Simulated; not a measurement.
**Te2Mo (bilayer, stacking AB' type, one sheet): Wannier inputs, tried as typed**

Which of these Wannier inputs for Te2Mo (bilayer, stacking AB' type, one sheet) end well? Each is run as it stands.

Method: plane waves, PAW; the settings change from run to run, as each input shows.

6 further runs of the same task are left out: 6 that didn't finish.

### 1 The system as given

Symmetry: P-3m1, No. 164, trigonal system. Conventional cell: a = 3.538 Å, b = 3.538 Å, c = 45.534 Å, α = 90.00°, β = 90.00°, γ = 120.00°. Mo (site symmetry 3m) has 6 Te at 2.72 Å as nearest neighbours. Te (site symmetry 3m) is surrounded by 3 Mo at 2.72 Å.

Coordinates:

```xyz
6
Lattice="3.5382 0.0000 0.0000 -1.7691 3.0642 0.0000 0.0000 0.0000 45.5344" Properties=species:S:1:pos:R:3 pbc="T T T"
Mo    0.0000    2.0428   10.0947
Te    1.7691    1.0214   11.8908
Te    1.7691    1.0214    8.3005
Mo    0.0000    0.0000   17.9053
Te    1.7691    1.0214   19.6995
Te    1.7691    1.0214   16.1092
```

Cell and atoms come from an earlier r2SCAN+rVV10 relaxation. No spin polarisation is used; should the compound be magnetic, its bands and low-energy spectrum would differ. The cell holds one sheet and vacuum, and is periodic in the plane alone; ε, where given, is a mean over the whole height of the cell, so ε₂ and ε₁ − 1 scale inversely with that height and aren't the sheet's own values. No run includes spin-orbit coupling, which matters for Te.

### 2 Input 1

input.yaml

```yaml
crystal:
  lattice:
    - [3.538197206, 0.0, 0.0]
    - [-1.769098603, 3.064168664, 0.0]
    - [0.0, 0.0, 45.5343651168]
  atoms:
    - { symbol: Mo, position: [0.3333333333, 0.6666666667, 0.2216932716] }
    - { symbol: Te, position: [0.6666666667, 0.3333333333, 0.2611385503] }
    - { symbol: Te, position: [0.6666666667, 0.3333333333, 0.1822904957] }
    - { symbol: Mo, position: [0.0, 0.0, 0.3932269085] }
    - { symbol: Te, position: [0.6666666667, 0.3333333333, 0.4326296844] }
    - { symbol: Te, position: [0.6666666667, 0.3333333333, 0.3537816298] }
  periodic: [true, true, false]
kpoints:
  mp_grid: { grid: [6, 6, 1] }
  band_path:
    path:
      - [0, 0, 0]
      - [0.5, 0, 0]
      - [0.3333333333333, 0.3333333333333, 0]
      - [0, 0, 0]
    npoints: 10
hamiltonian:
  xc: pbe
scf:
  occupations: { method: fixed }
  n_extra_bands: 24
output:
  forces: false
  stress: false
  eigenvalues: true
  wannier:
    kmesh: [6, 6, 1]
    projections:
      - { species: Mo, l: s, shell: 5 }
      - { species: Mo, l: p, shell: 5 }
      - { species: Te, l: s, shell: 5 }
      - { species: Te, l: p, shell: 5 }
    minimise: true
    write_hr: true
    conv_tol: 1.0e-08
    max_iter: 3000
    disentanglement: { window: [-30.89, 12.21], frozen_window: [-12.89, -2.29] }
  write_density: true
  write_potential: true
  elf: true
  volumetric_format: npy
```

Run with:

```
dft run input.yaml --threads 4 --pin off --max-ram 5529MiB --backend cpu --events-out ev --progress --plain --runs-dir out
```

Standard output:

```text
Warning: crystal.periodic: the lattice vector that does not repeat stood 0.000° off the slab's normal, 45.534 Å along it as the deck builds it. The run solves the slab on a vector along the normal, 46.598 Å long, with every atom where it was (on the deck's vector they left 34.14 Å outside them, and the widest stretch free of ions among them is 4.22 Å). A fractional position that the run reports is one of the run's cell, which starts as this one, and not of the deck's: it goes into a deck with that cell's vectors. The slab on that cell runs as it stands in a deck that lists each atom with its symbol and moment, types crystal.periodic and leaves out crystal.checkpoint, crystal.saddle_side, crystal.structure_sha256, crystal.space_group, crystal.setting, crystal.reduce_to_primitive, crystal.supercell, crystal.defects and each atom's wyckoff. Where those keys changed the vectors of the plane, lay the indices of each lattice_plane and lattice_line anew on these rows. Along the normal they count this vector already. An outside_sphere can name other atoms there (type this run's as sites). In the order of the run's atom list the slab is: crystal.lattice: [[3.538197206, 0.0, 0.0], [-1.769098603, 3.064168664, 0.0], [0.0, -0.0, 46.59807204261858]]; position: [0.33333333330000003, 0.6666666667000001, 0.21663261870018424]; position: [0.6666666666999999, 0.3333333333, 0.2551774692428635]; position: [0.6666666666999999, 0.3333333333, 0.17812930073447333]; position: [0.0, 0.0, 0.38425061039034597]; position: [0.6666666666999999, 0.3333333333, 0.42275392835605685]; position: [0.6666666666999999, 0.3333333333, 0.3457057598476667];
Warning: RAYON_NUM_THREADS=4 ignored (pool sized by the plan → 4); use --threads N
crystal.periodic: the lattice vector that does not repeat stood 0.000° off the slab's normal, 45.534 Å along it as the deck builds it. The run solves the slab on a vector along the normal, 46.598 Å long, with every atom where it was (on the deck's vector they left 34.14 Å outside them, and the widest stretch free of ions among them is 4.22 Å). A fractional position that the run reports is one of the run's cell, which starts as this one, and not of the deck's: it goes into a deck with that cell's vectors. The slab on that cell runs as it stands in a deck that lists each atom with its symbol and moment, types crystal.periodic and leaves out crystal.checkpoint, crystal.saddle_side, crystal.structure_sha256, crystal.space_group, crystal.setting, crystal.reduce_to_primitive, crystal.supercell, crystal.defects and each atom's wyckoff. Where those keys changed the vectors of the plane, lay the indices of each lattice_plane and lattice_line anew on these rows. Along the normal they count this vector already. An outside_sphere can name other atoms there (type this run's as sites). In the order of the run's atom list the slab is: crystal.lattice: [[3.538197206, 0.0, 0.0], [-1.769098603, 3.064168664, 0.0], [0.0, -0.0, 46.59807204261858]]; position: [0.33333333330000003, 0.6666666667000001, 0.21663261870018424]; position: [0.6666666666999999, 0.3333333333, 0.2551774692428635]; position: [0.6666666666999999, 0.3333333333, 0.17812930073447333]; position: [0.0, 0.0, 0.38425061039034597]; position: [0.6666666666999999, 0.3333333333, 0.42275392835605685]; position: [0.6666666666999999, 0.3333333333, 0.3457057598476667];
Mo: the file doesn't list 5p, so it is added from the neutral free atom; the dataset's partial waves leave at most 1.8e-3 of an orbital's norm unspanned inside its sphere
scf.n_extra_bands = 24 over 46 filled bands (N_el = 92.0): the run solves 70 bands
Engine: dft, aarch64-unknown-linux-gnu
Pseudopotentials: kind: paw
Pseudopotential: Mo, paw, valence charge 14, recommended cutoff 420 eV (normal), Mo.paw
Pseudopotential: Te, paw, valence charge 16, recommended cutoff 420 eV (normal), Te.paw
Functional definition: PBE
  parameter kappa = 0.804
  parameter beta = 0.06672455060314922
  exchange = pbe_x(kappa = kappa, mu = beta*pi^2/3)
  correlation = pbe_c(beta = beta)
Crystal: 6 atoms, lattice volume = 505.199 Å³
Basis set: ecut = 420 eV, 9773 PW (Γ)
Bands: 70, of which v1, the nominal top of the filled ones, is band 46 counted from 1 (45 counted from 0)
Symmetry: 12 space group operations
Space group: P-3m1 (ITA 164), of the structure as read, at distance tolerance 8.0e-5 Å
k-points: 7 of 36
Non-local potential: Mo, projectors of the file, l = 0: 3, l = 1: 2, l = 2: 2, l = 3: 1
Non-local potential: Te, projectors of the file, l = 0: 2, l = 1: 2, l = 2: 2, l = 3: 2
PAW form: soft (Blöchl's): semilocal exchange-correlation on the pseudo side does not see the compensation charge
PAW one-centre angular grid: Mo, 590 points (default); XC on 64 Gauss nodes
PAW one-centre angular grid: Te, 590 points (default); XC on 64 Gauss nodes
Initial density: superposition of atomic densities (neutral atoms: chi_scale 0, normalization atom), corrected by the library's trained network
Initial wavefunctions: pseudopotential atomic-orbital guess
Functional: x = pbe(κ = 0.804, μ = 0.2195149727645171), c = pbe(β = 0.06672455060314922)
SCF iter   1: F=—  HF=-37833.414705 eV  |F-HF|=—  |Δ(HF+E_count)|=         —  Δρ=2.63e-3  dr2=6.83e-2  ethr=1.77e-3  ⟨swp⟩=7.1  Hψ=2006  notcnv=0  defer=152
preconditioner: auto → Resta (q_TF=auto, 2.054 Å⁻¹)  ε∞=1.9  [insulator: Δε(μ)=1.105 eV  Ē_g=10.464 eV  n_scr=36 (ndim 8)  ℏωp=9.9 eV  f_vac=0.675  ε∞_Penn≈1.9  vacuum switching on, ρ_ref=7.9e-3 e/Å³]
SCF iter   2: F=—  HF=-37833.447734 eV  |F-HF|=—  |Δ(HF+E_count)|=   3.30e-2  Δρ=2.28e-3  dr2=3.32e-1  ethr=7.42e-5  ⟨swp⟩=4.1  Hψ=980  notcnv=0  defer=154
SCF iter   3: F=—  HF=-37833.423833 eV  |F-HF|=—  |Δ(HF+E_count)|=   2.39e-2  Δρ=1.19e-3  dr2=1.15e-2  ethr=7.42e-5  ⟨swp⟩=3.9  Hψ=579  notcnv=0  defer=154
SCF iter   4: F=—  HF=-37833.426893 eV  |F-HF|=—  |Δ(HF+E_count)|=   3.06e-3  Δρ=5.23e-4  dr2=3.48e-3  ethr=1.26e-5  ⟨swp⟩=3.1  Hψ=618  notcnv=0  defer=154
SCF iter   5: F=—  HF=-37833.426678 eV  |F-HF|=—  |Δ(HF+E_count)|=   2.15e-4  Δρ=1.73e-4  dr2=4.99e-4  ethr=3.79e-6  ⟨swp⟩=3.0  Hψ=552  notcnv=0  defer=154
SCF iter   6: F=—  HF=-37833.426638 eV  |F-HF|=—  |Δ(HF+E_count)|=   3.97e-5  Δρ=6.82e-5  dr2=2.54e-5  ethr=5.43e-7  ⟨swp⟩=3.1  Hψ=544  notcnv=0  defer=154
SCF iter   7: F=—  HF=-37833.426751 eV  |F-HF|=—  |Δ(HF+E_count)|=   1.13e-4  Δρ=1.88e-5  dr2=3.74e-6  ethr=2.76e-8  ⟨swp⟩=4.0  Hψ=1101  notcnv=0  defer=154
SCF iter   8: F=—  HF=-37833.426753 eV  |F-HF|=—  |Δ(HF+E_count)|=   1.51e-6  Δρ=4.89e-6  dr2=1.14e-7  ethr=4.06e-9  ⟨swp⟩=2.6  Hψ=503  notcnv=0  defer=154
SCF iter   9: F=-37833.426753 eV  HF=-37833.426753 eV  |F-HF|=2.34e-9  |Δ(HF+E_count)|=   1.94e-7  Δρ=1.19e-6  dr2=1.12e-8  ethr=1.09e-10  ⟨swp⟩=29.3  Hψ=4621  notcnv=0
SCF 1 converged in 9 iterations: F = -37833.426753 eV  dr2 = 1.12e-8
NSCF: frozen V_eff on 31 k-points
NSCF: frozen V_eff on 10 k-points
the Wannier pass solved 10 of the 36 points of its mesh, and has the states at the others by symmetry: states obtained by the crystal's operations at points that were solved too leave a residual of 2.46e-12 eV (read by the count's bands and the next), within 6.67e-6 eV
NSCF: frozen V_eff on 10 k-points
the Wannier pass solved 10 of the 36 points of its mesh, and has the states at the others by symmetry: states obtained by the crystal's operations at points that were solved too leave a residual of 2.43e-12 eV (read by the count's bands and the next), within 6.67e-6 eV
NSCF: frozen V_eff on 10 k-points
the Wannier pass solved 10 of the 36 points of its mesh, and has the states at the others by symmetry: states obtained by the crystal's operations at points that were solved too leave a residual of 2.45e-12 eV (read by the count's bands and the next), within 6.67e-6 eV
WARN: The output density's exchange-correlation potential varies sharply where the density is thin. Do not read a vacuum level from v_tot or v_xc, or from such a field of the output density. On a cell that repeats whose density bears no net charge and no dipole along the vacuum's axis use v_es (v_loc + v_h of the components); under efield.dipole_correction with no amplitude use v_es + v_field, which holds any external_charges[].barrier, or the levels of the report's work_function block, which leave it out; under a non-zero efield.amplitude the vacuum is tilted and has no level; on a cell that repeats and bears such a dipole with no correction it is tilted too, and efield.dipole_correction with no amplitude gives each side of its ramp a level where efield: is served; in a cell that repeats whose density bears a net charge (total_charge, or a fill off its count) it is curved and has none; of a slab under crystal.periodic whose density bears no net charge use v_es, which has a level on each side, short of where the two are joined; of another it falls or rises all the way out and has none; of a slab beside external_charges read slab_vacuum_level instead, which it has where they leave it neutral. The grid or the basis barely resolves most such structure, and the values can differ between equally converged runs; as a rule a tighter scf.convergence.dr2_threshold does not remove it. Where the density itself ripples (under the LDA too) a higher basis.ecutwfc lessens it. The files hold the spikes' plane waves up to the density's cutoff. Files: v_tot_of_output_density and the like, and their columns of v_z.tsv (output.write_potential); v_xc_of_output_density and the like, and their columns of v_comp_z.tsv (output.write_potential_components). Measured: with its Gaussian average of σ = 0.25 Å subtracted twice, the exchange-correlation potential is over 0.1 eV at 1136 of the grid points where the equally averaged density (valence and model cores) is under 1e-3 e/Å³, and 0.610 eV at the most among them, at an averaged density of 7.7e-5 e/Å³. The input density's (outcome.potential() and, of a run that writes arrays, v_tot and v_xc) is over 0.1 eV, so measured, at 1143 points of its own thin density, 0.613 eV at the most. See output.write_potential in the manual, Limitations
SCF converged after 9 iterations
Free energy (F): -37833.426753 eV
Harris-Foulkes:  -37833.426753 eV  (|F-HF|=2.34e-9)
Internal energy: -37833.426753 eV  (E = F + TS)
E sigma→0 (E₀):  -37833.426753 eV
Fermi energy:    -4.890049 eV
--- Per-component energies (eV) ---
  E_band       = -2723.024245
  E_kinetic    = 1607.997659
  E_local      = -489190.505052  (includes V_loc(G=0)·N_el)
  E_nonlocal   = -952.631763
  E_hartree    = 244249.223064
  E_xc         = -865.018247
  E_vxc        = -875.823789  (∫ρ·V_xc dr)
  E_paw        = -25053.969754  (= ΣΔE_a)
  E_vpaw       = -1810.487825  (= ΣTr[D̂ρ^β])
  E_aug_tail   = -0.000613  (compensation charges beyond the density's cutoff)
  E_ewald      = 232371.477953
  E_smearing   = -0.000000  (= −TS)
  E_closure    = 0.000000  (closes the sum)
  Σ components = -37833.426753   (vs F -37833.426753, Δ=0.00e0)
--- Band table (eV; the first three rows and the last of 7) ---
  k-point 0: bands = ["-65.5463", "-65.5463", "-41.3973", "-41.3973", "-41.3973", "-41.3973", "-41.3856", "-41.3856", "-41.3856", "-41.3856", "-41.3271", "-41.3271", "-41.3270", "-41.3270", "-41.3157", "-41.3157", "-41.3156", "-41.3156", "-41.3028", "-41.3023", "-41.2931", "-41.2927", "-39.7037", "-39.7037", "-39.5640", "-39.5640", "-39.5640", "-39.5640", "-17.5221", "-17.4853", "-16.5667", "-16.5059", "-10.0054", "-9.7544", "-6.9356", "-6.5631", "-6.5631", "-6.5600", "-6.5600", "-6.2848", "-5.7758", "-5.7758", "-5.7717", "-5.7717", "-5.4490", "-5.1222", "-1.7993 (-1.7993°)", "-1.7993 (-1.7993°)", "-1.7581 (-1.7581°)", "-1.7581 (-1.7581°)", "-1.5060 (-1.5060°)", "-1.5060 (-1.5060°)", "-1.4619 (-1.4619°)", "-1.4619 (-1.4619°)", "-0.5843 (-0.5873°)", "-0.5321 (-0.5362°)", "0.4896", "0.6243", "0.9703", "1.3316", "1.7851", "2.1822", "2.2717", "3.2096", "3.3715", "3.8442", "4.0012", "4.2177", "4.3715", "4.3715"]
  k-point 1: bands = ["-65.5442", "-65.5442", "-41.3947", "-41.3947", "-41.3916", "-41.3916", "-41.3898", "-41.3898", "-41.3807", "-41.3807", "-41.3292", "-41.3292", "-41.3281", "-41.3280", "-41.3224", "-41.3224", "-41.3162", "-41.3161", "-41.3006", "-41.3002", "-41.2904", "-41.2900", "-39.6867", "-39.6867", "-39.5977", "-39.5977", "-39.5701", "-39.5701", "-17.1496", "-17.1126", "-16.3082", "-16.2505", "-9.6124", "-9.3634", "-7.3884", "-7.3367", "-7.3347", "-7.0912", "-6.2610", "-6.2563", "-6.2177", "-6.2112", "-5.8786", "-5.5822", "-5.4823", "-5.2485", "-2.9793", "-2.8040", "-2.7011", "-2.5630", "-2.1990", "-2.1545", "-1.5330 (-1.5330°)", "-1.4824 (-1.4824°)", "-0.1062 (-0.1097°)", "-0.0622 (-0.0667°)", "0.9787", "1.0822", "1.5015", "2.2541", "2.5978", "2.6858", "2.6983", "3.2076", "3.2415", "3.3883", "3.4499", "4.2892", "4.5323", "4.6423"]
  k-point 2: bands = ["-65.5400", "-65.5400", "-41.4006", "-41.4006", "-41.3888", "-41.3888", "-41.3803", "-41.3803", "-41.3709", "-41.3709", "-41.3336", "-41.3335", "-41.3335", "-41.3335", "-41.3295", "-41.3295", "-41.3171", "-41.3170", "-41.2970", "-41.2966", "-41.2848", "-41.2844", "-39.6646", "-39.6646", "-39.6531", "-39.6531", "-39.5823", "-39.5823", "-16.2092", "-16.1725", "-15.6671", "-15.6180", "-9.3550", "-9.3069", "-8.6044", "-8.5388", "-8.4804", "-8.2979", "-6.9088", "-6.9000", "-6.4930", "-6.1633", "-5.8755", "-5.7957", "-5.5842", "-5.5689", "-3.4879", "-3.2862", "-3.1365", "-3.1084", "-2.3138", "-2.0257", "-1.2664", "-1.1908", "0.5595 (0.5594°)", "0.8274 (0.8272°)", "0.9276 (0.9270°)", "1.1649 (1.1637°)", "1.3556 (1.3555°)", "1.7761 (1.7663°?)", "1.8816", "2.1921", "2.4568", "2.6765", "3.1001", "3.5183", "3.7404", "4.2068", "4.5063", "5.0697"]
  k-point 6: bands = ["-65.5368", "-65.5368", "-41.4009", "-41.4009", "-41.3796", "-41.3796", "-41.3744", "-41.3744", "-41.3738", "-41.3738", "-41.3469", "-41.3469", "-41.3348", "-41.3348", "-41.3211", "-41.3211", "-41.3211", "-41.3211", "-41.2961", "-41.2957", "-41.2812", "-41.2809", "-39.6746", "-39.6746", "-39.6313", "-39.6313", "-39.6281", "-39.6281", "-15.2444", "-15.2097", "-15.0120", "-14.9722", "-9.4052", "-9.4052", "-9.2504", "-9.2504", "-8.6931", "-8.6931", "-7.9530", "-7.8220", "-7.8220", "-7.7279", "-6.7436", "-6.4616", "-4.8900", "-4.8900", "-3.7942", "-3.7942", "-2.9849", "-2.9849", "-2.4274", "-2.2329", "-0.9281", "-0.5965", "-0.0185", "-0.0185", "0.5188", "0.5188", "2.4281", "2.4281", "3.4179 (3.4179°)", "3.7984 (3.7983°)", "3.7984 (3.7983°)", "4.0219 (4.0218°)", "4.8266 (4.8239°)", "4.8266 (4.8239°)", "4.9352 (4.9292°)", "5.4155", "5.4155", "5.5392"]
  ° read free of the cell's end (the report's vacuum.weakly_bound_levels)
  °? not known for the slab's own: over its row's bound_up_to_ev there, or no deeper under its free states than its continued_xc_part_ev in size
Wannier search: line search 1 of at most 3000: gauge-dependent spread (as the search counts it) 227.0488287 Å², largest recent change 3.2e1 Å² and fall left 4.0e1 Å² against conv_tol 1.0e-8 Å², 0 stops escaped
Wannier search: line search 100 of at most 3000: gauge-dependent spread (as the search counts it) 25.3082805 Å², largest recent change 9.6e-7 Å² and fall left 6.1e-8 Å² against conv_tol 1.0e-8 Å², 0 stops escaped
Error: MLWF gauge products (tight-binding model / AHC scan) refused: disentanglement did not converge (10000 iterations: Ω_I 47.866825 Å², its fractional change at most 3.456e-10 over the stop's window, against a conv_tol of 1e-10) — raise output.wannier.disentanglement.mix (β = 1.0 is wannier90's bcc-Fe tutorial18 setting) or try other windows
```

Run time: 2.9 min. Hardware: 4 threads of Arm Neoverse V1, shared host; peak memory 1.7 GiB.

The run did not converge. The last message names the cause.

[end of part 1 of 2]
